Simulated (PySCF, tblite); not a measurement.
**C5H9Ga: geometry, infrared bands and NMR shifts**

Wanted: the infrared bands and NMR shifts of C5H9Ga (`C#[C][GaH][CH2]CC`), by calculation.

Programs: tblite 0.8.0 and PySCF 2.14.0, with density-fitted response routines of our own. Each step states its level of theory. These are calculated values for one molecule in the gas phase, unless marked as measured. Atoms count from 0, in the outputs and in this text.

### Step 1. The molecule as given

15 atoms, charge 0, multiplicity 1; geometry from: force field or distance geometry start.

Bonds of the start (Å): C0–C1 1.22, C1–Ga2 2.17, Ga2–C3 2.03, C3–C4 1.52, C4–C5 1.54, C0–H6 1.06, Ga2–H7 1.67, C3–H8 1.11, C3–H9 1.11, C4–H10 1.10, C4–H11 1.13, C5–H12 1.14, C5–H13 1.10, C5–H14 1.10.

### Step 2. Geometry optimisation with GFN2-xTB

The job: settings as JSON, then the geometry in Å.

```
{"job": {"kind": "relax", "xc": "GFN2-xTB", "basis": "xTB"}, "charge": 0, "multiplicity": 1}
C      4.463300    -0.257400     1.067500
C      3.361700    -0.379300     0.553900
Ga     1.388500    -0.596300    -0.324600
C     -0.237800     0.551500     0.096700
C     -1.290200    -0.500000    -0.213100
C     -2.633100     0.195400     0.051300
H      5.414800    -0.149800     1.518700
H      1.585200    -0.100700    -1.912300
H     -0.318200     0.801400     1.174100
H     -0.519800     1.442000    -0.503200
H     -1.155400    -1.401900     0.393100
H     -1.308900    -0.738200    -1.318900
H     -2.749800     0.280000     1.181400
H     -3.465600    -0.337700    -0.420600
H     -2.539100     1.198900    -0.388600
```

The run is started by

```bash
OMP_NUM_THREADS=1 python probes_run.py task.json out
```

One launch serves the whole session: the jobs run in the order shown.

Output:

```text
step      E/eV     max force
  0    -444.30042    2.786
  1    -444.51419    2.468
  2    -444.71155    3.383
  3    -445.00298    1.530
  4    -445.16393    1.365
  5    -445.29174    0.910
  6    -445.34724    0.604
  7    -445.37219    0.290
  8    -445.38208    0.255
  9    -445.39137    0.220
 10    -445.39980    0.274
 11    -445.40879    0.286
 12    -445.41967    0.340
 13    -445.43323    0.416
 14    -445.44588    0.301
 15    -445.45505    0.249
 16    -445.46206    0.210
 17    -445.46830    0.271
 18    -445.47423    0.262
 19    -445.47945    0.177
 20    -445.48353    0.171
 21    -445.48728    0.189
 22    -445.49093    0.203
 23    -445.49353    0.126
 24    -445.49517    0.108
 25    -445.49663    0.096
 26    -445.49841    0.145
 27    -445.50050    0.149
 28    -445.50261    0.134
 29    -445.50454    0.119
 30    -445.50635    0.104
 31    -445.50800    0.110
 32    -445.50947    0.113
 33    -445.51091    0.131
 34    -445.51248    0.127
 35    -445.51406    0.106
 36    -445.51536    0.136
 37    -445.51633    0.090
 38    -445.51707    0.085
 39    -445.51786    0.071
 40    -445.51864    0.093
 41    -445.51932    0.091
 42    -445.51989    0.062
 43    -445.52037    0.061
 44    -445.52075    0.046
 45    -445.52108    0.057
 46    -445.52145    0.060
 47    -445.52191    0.062
 48    -445.52243    0.063
 49    -445.52286    0.050
 50    -445.52319    0.045
 51    -445.52347    0.040
 52    -445.52374    0.042
 53    -445.52401    0.057
 54    -445.52427    0.046
 55    -445.52448    0.036
 56    -445.52466    0.035
 57    -445.52483    0.060
 58    -445.52501    0.065
 59    -445.52516    0.048
 60    -445.52528    0.025
 61    -445.52537    0.025
 62    -445.52549    0.037
 63    -445.52570    0.051
 64    -445.52599    0.059
 65    -445.52627    0.046
 66    -445.52643    0.033
 67    -445.52653    0.032
 68    -445.52664    0.038
 69    -445.52679    0.052
 70    -445.52694    0.043
 71    -445.52703    0.026
 72    -445.52708    0.023
 73    -445.52713    0.022
 74    -445.52727    0.043
 75    -445.52756    0.069
 76    -445.52808    0.087
 77    -445.52875    0.077
 78    -445.52938    0.080
 79    -445.52992    0.055
 80    -445.53037    0.058
 81    -445.53115    0.090
 82    -445.53216    0.081
 83    -445.53293    0.138
 84    -445.53343    0.070
 85    -445.53394    0.042
 86    -445.53423    0.057
 87    -445.53453    0.029
 88    -445.53484    0.082
 89    -445.53513    0.032
 90    -445.53539    0.062
 91    -445.53555    0.038
 92    -445.53577    0.065
 93    -445.53590    0.036
 94    -445.53607    0.028
 95    -445.53624    0.033
 96    -445.53652    0.043
 97    -445.53679    0.045
 98    -445.53706    0.041
 99    -445.53734    0.040
100    -445.53763    0.037
101    -445.53782    0.046
102    -445.53745    0.144
103    -445.53812    0.034
104    -445.53825    0.039
105    -445.53894    0.081
106    -445.53924    0.099
107    -445.53980    0.045
108    -445.54026    0.083
109    -445.54044    0.155
110    -445.54073    0.049
111    -445.54112    0.078
112    -445.54161    0.074
113    -445.54184    0.041
114    -445.54193    0.025
115    -445.54198    0.038
116    -445.54202    0.023
117    -445.54206    0.022
118    -445.54211    0.012
119    -445.54214    0.015
120    -445.54217    0.015
121    -445.54221    0.017
122    -445.54226    0.022
123    -445.54230    0.018
124    -445.54232    0.013
125    -445.54234    0.013
126    -445.54237    0.012
127    -445.54242    0.019
128    -445.54247    0.022
129    -445.54252    0.021
130    -445.54259    0.023
131    -445.54268    0.026
132    -445.54282    0.037
133    -445.54302    0.042
134    -445.54324    0.040
135    -445.54342    0.034
136    -445.54354    0.025
137    -445.54363    0.035
138    -445.54371    0.036
139    -445.54376    0.028
140    -445.54379    0.018
141    -445.54383    0.010
142    -445.54386    0.016
143    -445.54389    0.017
144    -445.54392    0.013
145    -445.54393    0.009
```

Step by step: (not every step is listed)

```csv
step,energy from step 0 (eV),largest force (eV/Å)
0,0.0000,2.7857
1,-0.2138,2.4684
2,-0.4111,3.3834
3,-0.7026,1.5302
4,-0.8635,1.3650
5,-0.9913,0.9100
6,-1.0468,0.6040
7,-1.0718,0.2899
8,-1.0817,0.2550
21,-1.1869,0.1888
34,-1.2121,0.1274
47,-1.2215,0.0625
60,-1.2249,0.0247
73,-1.2267,0.0220
86,-1.2338,0.0573
99,-1.2369,0.0398
112,-1.2412,0.0744
125,-1.2419,0.0129
138,-1.2433,0.0356
140,-1.2434,0.0177
141,-1.2434,0.0105
142,-1.2434,0.0156
143,-1.2435,0.0168
144,-1.2435,0.0128
145,-1.2435,0.0088
```

Close pairs (by a distance rule), those that changed most:

```csv
bond,before (Å),after (Å),change (Å)
C1–Ga2,2.171,1.972,-0.199
Ga2–H7,1.675,1.584,-0.091
C5–H12,1.139,1.089,-0.051
C4–H11,1.131,1.098,-0.033
C3–C4,1.520,1.533,+0.014
C3–H9,1.110,1.097,-0.013
C0–C1,1.222,1.210,-0.012
C3–H8,1.109,1.097,-0.012
```

The next job starts from the end point, and lists it.

### Step 3. Vibrational analysis with GFN2-xTB

The job: settings as JSON, then the geometry in Å.

```
{"job": {"kind": "ir", "xc": "GFN2-xTB", "basis": "xTB"}, "charge": 0, "multiplicity": 1}
C      4.469235     0.088308     0.859313
C      3.359124    -0.133444     0.433339
Ga     1.544977    -0.491400    -0.250500
C     -0.190787     0.369480     0.384314
C     -1.331096    -0.286552    -0.403031
C     -2.694712     0.289013    -0.036636
H      5.442067     0.276827     1.224293
H      1.512057    -1.573646    -1.406642
H     -0.335676     0.229171     1.462606
H     -0.184681     1.452830     0.212370
H     -1.330641    -1.367719    -0.213766
H     -1.156553    -0.147436    -1.478057
H     -2.896332     0.148847     1.023878
H     -3.483218    -0.201815    -0.603950
H     -2.728179     1.355525    -0.252063
```

Output:

```text
mode    cm-1     km/mol
  1      26.4      0.00
  2      48.7      0.05
  3      71.1      0.58
  4     132.6      0.86
  5     150.8      3.74
  6     213.5     27.54
  7     233.9      0.14
  8     291.4     10.60
  9     326.4     90.15
 10     430.9     57.77
 11     547.6    198.26
 12     599.9     96.28
 13     613.2     59.63
 14     681.4     53.25
 15     682.9     35.24
 16     799.5      0.09
 17     929.2      0.07
 18     958.1     11.74
 19    1051.8     26.81
 20    1088.8     13.21
 21    1158.2     10.89
 22    1202.3      0.19
 23    1264.2      0.21
 24    1319.9      1.68
 25    1415.3      1.05
 26    1453.4      7.59
 27    1475.5      0.18
 28    1501.5      3.63
 29    1504.0      0.97
 30    1557.3    526.21
 31    2128.8     28.44
 32    2886.0     12.97
 33    2894.5     63.53
 34    2903.7     47.36
 35    2911.9     19.30
 36    3024.6     43.94
 37    3025.9     45.72
 38    3030.7     33.85
 39    3309.7      3.58
```

The strongest bands and the atoms that carry them (share of the mass-weighted mode):

```csv
cm⁻¹,km/mol,atoms
326,90.2,H7 78 %
431,57.8,"C0 35 %, C1 31 %, Ga2 25 %"
548,198.3,"H7 37 %, C3 28 %, Ga2 12 %"
600,96.3,"H7 52 %, C3 31 %"
613,59.6,"H8 37 %, H9 34 %, C3 16 %"
681,53.2,"H6 80 %, C0 17 %"
1557,526.2,H7 96 %
2894,63.5,"H11 51 %, H10 29 %"
```

### Step 4. Shielding tensors: PBE0/pcSseg-1

The job, as its differences from that of step 3:

```diff
@@ -1,2 +1,2 @@
-{"job": {"kind": "ir", "xc": "GFN2-xTB", "basis": "xTB"}, "charge": 0, "multiplicity": 1}
+{"job": {"kind": "nmr", "xc": "PBE0", "basis": "pcSseg-1"}, "charge": 0, "multiplicity": 1}
 C      4.469235     0.088308     0.859313
```

Method: GIAO PBE0/pcSseg-1 NMR shielding, non-relativistic, gas phase.

Output:

```text
coarse grid: 55568 points
cycle   1  E = -2119.8681034020  dE = -2.039e-01  |g| = 1.077e+00  |ddm| = 3.575e+00
cycle   2  E = -2119.7847606318  dE =  8.334e-02  |g| = 1.293e+00  |ddm| = 1.665e+00
cycle   3  E = -2119.9995842959  dE = -2.148e-01  |g| = 7.948e-02  |ddm| = 1.005e+00
cycle   4  E = -2120.0002128526  dE = -6.286e-04  |g| = 3.949e-02  |ddm| = 8.804e-02
cycle   5  E = -2120.0005634652  dE = -3.506e-04  |g| = 1.561e-02  |ddm| = 3.703e-02
cycle   6  E = -2120.0006189744  dE = -5.551e-05  |g| = 4.429e-03  |ddm| = 1.279e-02
cycle   7  E = -2120.0006241623  dE = -5.188e-06  |g| = 9.600e-04  |ddm| = 3.905e-03
final grid: 117680 points
cycle   8  E = -2120.0006254077  dE =  2.426e-07  |g| = 1.399e-03  |ddm| = 2.273e-03
cycle   9  E = -2120.0006243003  dE =  1.107e-06  |g| = 2.498e-03  |ddm| = 2.860e-03
cycle  10  E = -2120.0006258706  dE = -1.570e-06  |g| = 4.295e-04  |ddm| = 1.837e-03
cycle  11  E = -2120.0006259174  dE = -4.682e-08  |g| = 3.526e-05  |ddm| = 3.146e-04
cycle  12  E = -2120.0006259178  dE = -3.574e-10  |g| = 5.542e-06  |ddm| = 4.273e-05
converged SCF energy = -2120.0006259178

GIAO shielding tensors (ppm)
atom      isotropic    diamagn.    paramagn.     s11        s22        s33       span
  0 C       78.157     259.681    -181.523      0.930      2.462    231.080    230.151
  1 C       85.151     263.147    -177.996    -19.283    -13.091    287.829    307.112
  2 Ga    1220.052    2636.712   -1416.661    928.985   1350.795   1380.375    451.390
  3 C      159.902     253.558     -93.656    147.398    154.836    177.472     30.074
  4 C      159.448     247.615     -88.167    149.951    158.753    169.642     19.691
  5 C      165.529     244.729     -79.199    150.818    158.626    187.144     36.326
  6 H       29.287      32.562      -3.275     24.520     24.828     38.513     13.994
  7 H       25.411      27.181      -1.769     20.317     21.292     34.624     14.307
  8 H       30.611      32.144      -1.532     26.017     30.345     35.472      9.456
  9 H       30.679      32.193      -1.514     26.089     30.368     35.580      9.490
 10 H       29.899      31.455      -1.556     24.301     30.457     34.940     10.639
 11 H       29.850      31.509      -1.659     24.206     30.468     34.876     10.669
 12 H       30.697      28.700       1.997     26.868     28.917     36.308      9.440
 13 H       30.287      27.181       3.106     25.473     27.569     37.819     12.347
 14 H       30.691      28.734       1.957     26.902     28.869     36.302      9.401
```

It took 28 s on 1 thread of Intel Xeon Platinum 8488C, shared host; peak memory 0.83 GiB.

The references, computed at this level on geometries of the same kind, shield at (ppm): ¹H TMS 31.72, ¹³C TMS 186.9. Their shielding less the atom's gives the shift. The references are single molecules in the gas phase. Atoms listed in one row are averaged.

```csv
atoms,environment,σ (ppm),δ (ppm)
C0,terminal alkyne carbon,78.2,108.8
C1,alkyne carbon,85.2,101.8
C4,sp3 CH2,159.4,27.5
C3,sp3 CH2 bonded to Ga,159.9,27.0
C5,methyl carbon,165.5,21.4
H7,hydrogen on a Ga bonded to 2 C,25.41,6.31
H6,hydrogen on a terminal alkyne carbon,29.29,2.43
"H10, H11",hydrogen on an sp3 CH2,29.87,1.84
"H12, H13, H14",hydrogen on a methyl carbon,30.56,1.16
"H8, H9",hydrogen on an sp3 CH2 bonded to Ga,30.65,1.07
Ga2,"Ga bonded to 2 C, H",1220,–
```

Charges from the same density, by scheme (e):

```csv
atoms,Mulliken,IAO,Hirshfeld,ESP fit
C0,-0.23,-0.20,-0.11,-0.20
C1,-0.24,-0.31,-0.22,-0.50
Ga2,0.79,0.68,0.48,0.98
C3,-0.61,-0.53,-0.18,-0.72
C4,-0.30,-0.23,-0.07,0.57
C5,-0.23,-0.41,-0.12,-0.31
```

Mayer bond orders: C0–C1 2.62, C1–Ga2 0.76, Ga2–C3 0.85, C3–C4 1.00, C4–C5 1.05.

Orbitals, density, ELF and potential are computed afterwards from the orbital file.

Frontier orbitals at PBE0/pcSseg-1, with the share of their density that lies nearest to each atom:

```csv
orbital,energy (eV),lies on
HOMO,-7.52,"C0, C3 about 21 % each; C1 17 %; H7 15 %"
LUMO,-1.67,"Ga2 50 %; H7 13 %; C0, C1 about 10 % each"
```

ELF in a plane through or near 9 of the atoms.

Ten even steps from '0' (0.00) to '9' (1.00):
```
0000000000000000000000000000
0000000000000000000000000000
0000000000000000000000000000
0000000000000000000000000000
0000000000000000000000000000
0000001100000000000000000000
0002634531000231001100000000
0008986753001463035300000000
0019991876336445144410000000
0009978828427648657773000000
0001567829161876486999000000
0000257778272324255999000000
0000034442122104610794000000
0000001101689301200120000000
0000000002999700000000000000
0000000004999800000000000000
0000000001899400000000000000
0000000000143000000000000000
0000000000000000000000000000
0000000000000000000000000000
```
The map spans 16.3 Å across and 9.7 Å up, centred on the molecule. Atoms in the plane (x, y in Å): C0 (-4.5, 0.4), C1 (-3.4, 0.0), Ga2 (-1.5, -0.7), C3 (0.2, 0.5), C4 (1.4, -0.5), C5 (2.7, 0.3), H6 (-5.5, 0.7), H7 (-1.4, -2.2), H13 (3.5, -0.4).

log10 of the density (e/Å³) in the same plane.

Values, 10 rows by 14 columns:
```
-4.0 -4.0 -4.0 -4.0 -4.0 -4.0 -4.0 -4.0 -4.0 -4.0 -4.0 -4.0 -4.0 -4.0
-4.0 -4.0 -4.0 -4.0 -4.0 -4.0 -4.0 -4.0 -4.0 -4.0 -4.0 -4.0 -4.0 -4.0
-4.0 -4.0 -3.4 -2.9 -3.1 -3.8 -3.0 -2.5 -2.9 -2.9 -3.4 -4.0 -4.0 -4.0
-4.0 -3.2 -1.5 -1.3 -1.6 -2.2 -1.6 -0.8 -1.7 -1.2 -2.1 -3.6 -4.0 -4.0
-4.0 -2.5  0.1  0.3 -0.2 -1.0 -0.5  0.9 -0.7  0.2 -1.1 -2.8 -4.0 -4.0
-4.0 -3.0 -1.0  0.0  1.0  0.1  0.1 -0.1  1.1  0.1 -0.3 -2.4 -4.0 -4.0
-4.0 -4.0 -2.2 -1.4 -1.0 -0.4 -0.3 -1.1 -0.2 -1.3 -1.4 -3.0 -4.0 -4.0
-4.0 -4.0 -3.8 -2.9 -2.3 -0.8 -0.4 -1.9 -1.9 -2.7 -3.3 -4.0 -4.0 -4.0
-4.0 -4.0 -4.0 -4.0 -3.1 -1.9 -1.7 -2.8 -3.5 -4.0 -4.0 -4.0 -4.0 -4.0
-4.0 -4.0 -4.0 -4.0 -4.0 -3.3 -3.2 -4.0 -4.0 -4.0 -4.0 -4.0 -4.0 -4.0
```
The map spans 16.3 Å across and 9.7 Å up, centred on the molecule. Atoms in the plane (x, y in Å): C0 (-4.5, 0.4), C1 (-3.4, 0.0), Ga2 (-1.5, -0.7), C3 (0.2, 0.5), C4 (1.4, -0.5), C5 (2.7, 0.3), H6 (-5.5, 0.7), H7 (-1.4, -2.2), H13 (3.5, -0.4).

On the surface of density 0.002 e/bohr³ the electrostatic potential runs from -0.98 V near C1 to 2.34 V near Ga2.

### Step 5. What came out

| quantity | value |
| --- | --- |
| strongest single infrared mode (GFN2-xTB) | 1557 cm⁻¹, 526 km/mol |
| zero-point energy (GFN2-xTB) | 71.3 kcal/mol |
| ¹³C shifts against TMS (PBE0/pcSseg-1) | 108.8, 101.8, 27.5, 27.0, 21.4 ppm |
| ¹H shifts against TMS (PBE0/pcSseg-1, means over atoms taken as alike) | 6.31, 2.43, 1.84, 1.16, 1.07 ppm |
| shieldings of Ga (PBE0/pcSseg-1) | Ga2 1220.1 ppm |
| surface potential, least and greatest | -0.98 V and 2.34 V |

**Reading.** The optimisation took 145 steps and gained 1.244 eV; among the close pairs (by a distance rule), C1–Ga2 changed most, from 2.171 to 1.972 Å. No mode is imaginary among the 39: a minimum at this level. The strongest single mode, at 1557 cm⁻¹, moves mainly H7. GFN2-xTB is a fitted tight-binding method: band positions and strengths are rough. Its intensities can rank the bands wrongly. At PBE0/pcSseg-1: The widest tensor belongs to Ga2: span 451 ppm, with a paramagnetic part of -1417 ppm. At PBE0/pcSseg-1, counted by nearest atom on the grid, the HOMO lies on C0, C3 about 21 % each; C1 17 %, the LUMO on Ga2 50 %; H7 13 %. Spin-orbit coupling is left out, which matters for shieldings and couplings at and beside the heavy atoms.
